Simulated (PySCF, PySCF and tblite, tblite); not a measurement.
# C₄H₄F₃NO: a path driven as rotation about a bond, and NMR exchange

Aim: the barrier and rate of rotation about a bond in C₄H₄F₃NO (`O=CN/C=C\C(F)(F)F`), and what it does to NMR lines.

Programs: PySCF 2.14.0 with density-fitted response routines of our own, and tblite 0.8.0. All values are computed, except where a source is named. Atoms count from 0 throughout.

## (1) The molecule as given

13 atoms, charge 0, multiplicity 1; geometry from: force field or distance geometry start.

Bonds of the start (Å): C1–H9 1.10, C1–N2 1.39, C3–C4 1.34, C3–H11 1.10, C4–C5 1.48, C4–H12 1.08, C5–F6 1.36, C5–F7 1.36, C5–F8 1.36, N2–C3 1.36, N2–H10 1.01, O0–C1 1.22.

## (2) GFN2-xTB relaxation, start minimum

What the job is given:

```
{"job": {"xc": "GFN2-xTB", "basis": "xTB", "kind": "relax"}, "charge": 0, "multiplicity": 1}
O     -3.100600    -0.868100    -0.322100
C     -2.475400     0.066400     0.146900
N     -1.089800     0.193600     0.165400
C     -0.250500    -0.719600    -0.397600
C      1.083700    -0.616800    -0.387100
C      1.920900     0.474600     0.160200
F      2.777500     0.011500     1.104300
F      1.198600     1.466900     0.746900
F      2.685900     1.054300    -0.798400
H     -2.964000     0.916500     0.656300
H     -0.715400     1.028000     0.598900
H     -0.730900    -1.599400    -0.841400
H      1.655700    -1.407500    -0.850100
```

On the command line:

```
$ OMP_NUM_THREADS=1 python ens_run.py task.json out
```

The driver reads the study from task.json and runs its stages one after another.

Output:

```text
step      E/eV     max force
  0    -864.65929    1.706
  1    -864.69728    1.746
  2    -864.72151    0.457
  3    -864.72915    0.230
  4    -864.73229    0.121
  5    -864.73341    0.110
  6    -864.73449    0.086
  7    -864.73568    0.130
  8    -864.73689    0.137
  9    -864.73815    0.102
 10    -864.73959    0.100
 11    -864.74096    0.108
 12    -864.74222    0.101
 13    -864.74354    0.109
 14    -864.74497    0.101
 15    -864.74613    0.096
 16    -864.74680    0.063
 17    -864.74717    0.047
 18    -864.74744    0.039
 19    -864.74764    0.027
 20    -864.74773    0.016
 21    -864.74775    0.011
 22    -864.74776    0.009
 23    -864.74778    0.012
 24    -864.74780    0.010
 25    -864.74781    0.007
 26    -864.74781    0.007
 27    -864.74782    0.007
 28    -864.74782    0.005
 29    -864.74782    0.003
 30    -864.74783    0.003
 31    -864.74783    0.003
 32    -864.74783    0.003
 33    -864.72654    0.516
 34    -864.74208    0.269
 35    -864.74615    0.284
 36    -864.74823    0.166
 37    -864.74917    0.061
 38    -864.74949    0.054
 39    -864.74968    0.036
 40    -864.74979    0.025
 41    -864.74985    0.022
 42    -864.74990    0.027
 43    -864.74996    0.022
 44    -864.75000    0.018
 45    -864.75004    0.013
 46    -864.75006    0.015
 47    -864.75008    0.015
 48    -864.75010    0.013
 49    -864.75012    0.013
 50    -864.75015    0.018
 51    -864.75018    0.018
 52    -864.75022    0.014
 53    -864.75025    0.014
 54    -864.75027    0.013
 55    -864.75030    0.019
 56    -864.75034    0.022
 57    -864.75038    0.017
 58    -864.75041    0.017
 59    -864.75042    0.016
 60    -864.75044    0.015
 61    -864.75047    0.016
 62    -864.75050    0.016
 63    -864.75055    0.020
 64    -864.75061    0.023
 65    -864.75072    0.033
 66    -864.75086    0.036
 67    -864.75099    0.028
 68    -864.75108    0.023
 69    -864.75116    0.025
 70    -864.75129    0.039
 71    -864.75155    0.056
 72    -864.75202    0.092
 73    -864.75267    0.111
 74    -864.75364    0.146
 75    -864.74869    0.337
 76    -864.75516    0.162
 77    -864.75563    0.052
 78    -864.75660    0.068
 79    -864.75426    0.444
 80    -864.75807    0.040
 81    -864.75873    0.054
 82    -864.75602    0.453
 83    -864.75985    0.055
 84    -864.76044    0.072
 85    -864.75680    0.487
 86    -864.76155    0.072
 87    -864.76219    0.081
 88    -864.75972    0.439
 89    -864.76351    0.070
 90    -864.76416    0.076
 91    -864.76361    0.327
 92    -864.76553    0.064
 93    -864.76607    0.067
 94    -864.76655    0.228
 95    -864.76754    0.057
 96    -864.76801    0.050
 97    -864.76889    0.145
 98    -864.76955    0.056
 99    -864.77016    0.054
100    -864.77030    0.194
101    -864.77149    0.059
102    -864.77196    0.043
103    -864.77194    0.120
104    -864.77246    0.040
105    -864.77257    0.039
106    -864.77279    0.036
107    -864.77293    0.050
108    -864.77305    0.031
109    -864.77310    0.014
110    -864.77312    0.013
111    -864.77313    0.008
112    -864.77314    0.007
113    -864.77314    0.006
114    -864.77315    0.008
115    -864.77316    0.008
116    -864.77316    0.007
117    -864.77317    0.006
118    -864.77317    0.007
119    -864.77318    0.009
120    -864.77319    0.008
121    -864.77320    0.006
122    -864.77320    0.005
123    -864.77320    0.004
124    -864.77320    0.003
125    -864.77321    0.003
```

Relaxing gained 0.114 eV and moved the atoms by 0.57 Å on average (rms).

## (3) Relaxed scan, rotation

What the job is given:

```
{"job": {"xc": "GFN2-xTB", "basis": "xTB", "coordinate": [["t", [4, 3, 2, 1], 0.25], ["t", [4, 3, 2, 10], 0.25], ["t", [11, 3, 2, 1], 0.25], ["t", [11, 3, 2, 10], 0.25]], "kind": "drive"}, "charge": 0, "multiplicity": 1}
O     -3.014177    -0.805654    -0.420636
C     -2.416877     0.192377    -0.133658
N     -1.054771     0.278949    -0.008404
C     -0.237262    -0.804288    -0.205492
C      1.093235    -0.802813    -0.108774
C      1.872949     0.420173     0.236181
F      3.186668     0.196564     0.276746
F      1.530698     0.941089     1.438549
F      1.678970     1.433365    -0.641226
H     -2.903557     1.161679     0.063847
H     -0.639906     1.167915     0.235587
H     -0.778072    -1.706203    -0.457855
H      1.675175    -1.690599    -0.276460
```

Output:

```text
point  coordinate     E/eV
  0    104.200     -864.74481
  1    118.800     -864.66356
  2    133.600     -864.54471
  3    148.700     -864.41650
  4    164.000     -864.31329
  5    179.600     -864.26382
  6    195.000     -864.27389
  7    210.300     -864.35057
  8    225.000     -864.40199
  9    239.500     -864.40851
 10    254.200     -864.36795
 11    269.700     -864.32928
```

The highest point is number 5, 11.1 kcal/mol above the first.

## (4) Nudged elastic band, leg 1

Changed since step 3:

```diff
@@ -1,2 +1,2 @@
-{"job": {"xc": "GFN2-xTB", "basis": "xTB", "coordinate": [["t", [4, 3, 2, 1], 0.25], ["t", [4, 3, 2, 10], 0.25], ["t", [11, 3, 2, 1], 0.25], ["t", [11, 3, 2, 10], 0.25]], "kind": "drive"}, "charge": 0, "multiplicity": 1}
+{"job": {"xc": "GFN2-xTB", "basis": "xTB", "kind": "neb"}, "charge": 0, "multiplicity": 1}
 O     -3.014177    -0.805654    -0.420636
```

Output:

```text
image   E - E0 / eV
  0       0.0000
  1       0.0838
  2       0.2892
  3       0.5003
  4       0.4782
  5       0.4028
  6       0.3603
```

The highest point is number 3, 11.5 kcal/mol above the first.

## (5) Saddle search, leg 1

What the job is given:

```
{"job": {"xc": "GFN2-xTB", "basis": "xTB", "kind": "saddle"}, "charge": 0, "multiplicity": 1}
O     -2.160071    -0.463595     1.177110
C     -2.004014     0.348466     0.309825
N     -1.090067     0.251037    -0.692283
C     -0.189023    -0.834161    -0.759432
C      1.017485    -0.827801    -0.211251
C      1.573227     0.356922     0.523608
F      2.872676     0.195208     0.801539
F      0.957817     0.596451     1.688308
F      1.473605     1.497333    -0.191686
H     -2.605500     1.269304     0.215738
H     -0.964252     1.013026    -1.340919
H     -0.557991    -1.723766    -1.257374
H      1.676108    -1.678424    -0.263184
```

Output:

```text
step      E/eV     max force
  0    -864.27294   0.0617
  1    -864.26707   0.0868
  2    -864.26213   0.2422
  3    -864.26561   0.0400
  4    -864.26417   0.0868
  5    -864.26510   0.0209
  6    -864.26453   0.0166
  7    -864.26448   0.0532
  8    -864.26446   0.0087
  9    -864.26454   0.0175
 10    -864.26461   0.0206
 11    -864.26467   0.0125
 12    -864.26469   0.0089
 13    -864.26470   0.0045
lowest wavenumbers (cm-1): -146.9 17.1 102.4 137.6 200.0 262.6
```

Point group C1; 1 imaginary mode, 147i cm⁻¹, carried by H10, O0, C3. Steps downhill from it reached both ends.

## (6) Saddle search, other pyramid

What the job is given:

```
{"job": {"xc": "GFN2-xTB", "basis": "xTB", "kind": "saddle"}, "charge": 0, "multiplicity": 1}
O     -0.412813     1.198705    -2.684551
C     -1.143376     1.162097    -1.735012
N     -1.087623     0.234984    -0.742446
C     -0.180914    -0.846817    -0.785564
C      0.998089    -0.843377    -0.181388
C      1.536559     0.340225     0.568240
F      2.875401     0.295835     0.642592
F      1.086924     0.423398     1.825588
F      1.232839     1.511883    -0.023200
H     -1.941461     1.901050    -1.545309
H     -1.757432     0.259254     0.011084
H     -0.517500    -1.729663    -1.318279
H      1.653725    -1.698538    -0.197195
```

Output:

```text
step      E/eV     max force
  0    -864.22713   0.6211
  1    -864.24619   0.1900
  2    -864.24823   0.2885
  3    -864.25035   0.0622
  4    -864.25119   0.0511
  5    -864.25205   0.2378
  6    -864.25234   0.0333
  7    -864.25373   0.0811
  8    -864.25296   0.0168
  9    -864.25382   0.0277
 10    -864.25470   0.0323
 11    -864.25562   0.0210
 12    -864.25681   0.0471
 13    -864.25613   0.0136
 14    -864.25683   0.0180
 15    -864.25752   0.0215
 16    -864.25821   0.0150
 17    -864.25911   0.0306
 18    -864.25997   0.0369
 19    -864.26079   0.0384
 20    -864.26154   0.0401
 21    -864.26227   0.0232
 22    -864.26296   0.0651
 23    -864.26263   0.0102
 24    -864.26306   0.0208
 25    -864.26342   0.0249
 26    -864.26375   0.0144
 27    -864.26406   0.0383
 28    -864.26391   0.0062
 29    -864.26409   0.0121
 30    -864.26425   0.0149
 31    -864.26438   0.0092
 32    -864.26451   0.0228
 33    -864.26460   0.0289
 34    -864.26466   0.0145
 35    -864.26469   0.0101
 36    -864.26470   0.0030
lowest wavenumbers (cm-1): -146.9 16.9 102.3 137.7 200.0 262.6
```

Point group C1; 1 imaginary mode, 147i cm⁻¹, carried by H10, O0, C3. It was not shown to link both ends.

## (7) Shieldings, start: PBE0/pcSseg-1

What the job is given:

```
{"job": {"kind": "nmr", "xc": "PBE0", "basis": "pcSseg-1", "pop": false}, "charge": 0, "multiplicity": 1}
O     -3.014177    -0.805654    -0.420636
C     -2.416877     0.192377    -0.133658
N     -1.054771     0.278949    -0.008404
C     -0.237262    -0.804288    -0.205492
C      1.093235    -0.802813    -0.108774
C      1.872949     0.420173     0.236181
F      3.186668     0.196564     0.276746
F      1.530698     0.941089     1.438549
F      1.678970     1.433365    -0.641226
H     -2.903557     1.161679     0.063847
H     -0.639906     1.167915     0.235587
H     -0.778072    -1.706203    -0.457855
H      1.675175    -1.690599    -0.276460
```

Output:

```text
coarse grid: 12232 points
cycle   1  E = -583.3606163899  dE =  1.715e+00  |g| = 1.170e+00  |ddm| = 3.283e+00
cycle   2  E = -582.7115646325  dE =  6.491e-01  |g| = 2.205e+00  |ddm| = 2.427e+00
cycle   3  E = -583.5884425794  dE = -8.769e-01  |g| = 3.344e-01  |ddm| = 1.917e+00
cycle   4  E = -583.6080780945  dE = -1.964e-02  |g| = 9.726e-02  |ddm| = 2.625e-01
cycle   5  E = -583.6094824197  dE = -1.404e-03  |g| = 2.615e-02  |ddm| = 6.465e-02
cycle   6  E = -583.6096128908  dE = -1.305e-04  |g| = 9.729e-03  |ddm| = 2.390e-02
cycle   7  E = -583.6096337223  dE = -2.083e-05  |g| = 2.942e-03  |ddm| = 8.599e-03
cycle   8  E = -583.6096356198  dE = -1.898e-06  |g| = 6.023e-04  |ddm| = 2.837e-03
final grid: 123336 points
cycle   9  E = -583.6897648604  dE = -3.726e-05  |g| = 1.188e-02  |ddm| = 3.132e-02
cycle  10  E = -583.6896943791  dE =  7.048e-05  |g| = 2.285e-02  |ddm| = 2.242e-02
cycle  11  E = -583.6897912893  dE = -9.691e-05  |g| = 2.038e-03  |ddm| = 1.574e-02
cycle  12  E = -583.6897920934  dE = -8.040e-07  |g| = 4.025e-04  |ddm| = 1.562e-03
cycle  13  E = -583.6897921139  dE = -2.060e-08  |g| = 1.612e-04  |ddm| = 3.373e-04
cycle  14  E = -583.6897921184  dE = -4.412e-09  |g| = 5.307e-05  |ddm| = 1.357e-04
cycle  15  E = -583.6897921190  dE = -6.416e-10  |g| = 1.561e-05  |ddm| = 5.113e-05
converged SCF energy = -583.6897921190

GIAO shielding tensors (ppm)
atom      isotropic    diamagn.    paramagn.     s11        s22        s33       span
  0 O     -117.083     399.272    -516.354   -456.253   -254.106    359.112    815.365
  1 C       28.026     243.153    -215.127    -73.549     64.142     93.484    167.033
  2 N       98.898     330.747    -231.849    -22.567    157.967    161.293    183.860
  3 C       50.210     252.309    -202.099    -63.385     49.284    164.733    228.118
  4 C       84.089     256.299    -172.210      3.784    107.493    140.990    137.206
  5 C       53.538     241.512    -187.974     50.359     53.299     56.958      6.599
  6 F      252.061     469.819    -217.757    184.022    230.062    342.100    158.078
  7 F      238.204     476.891    -238.687    158.254    223.580    332.778    174.524
  8 F      238.310     476.906    -238.596    158.326    223.808    332.795    174.469
  9 H       23.477      25.808      -2.331     19.444     24.085     26.903      7.459
 10 H       24.547      35.818     -11.271     19.882     24.298     29.461      9.578
 11 H       24.023      31.282      -7.259     20.459     23.785     27.826      7.366
 12 H       26.519      30.466      -3.947     23.437     27.458     28.664      5.227
```

Wall time 18 s (1 thread of Arm Neoverse V2, shared host); peak memory 0.78 GiB.

This run: HOMO -7.61 eV, LUMO -1.29 eV; dipole 0.79 D.

[end of part 1 of 2]
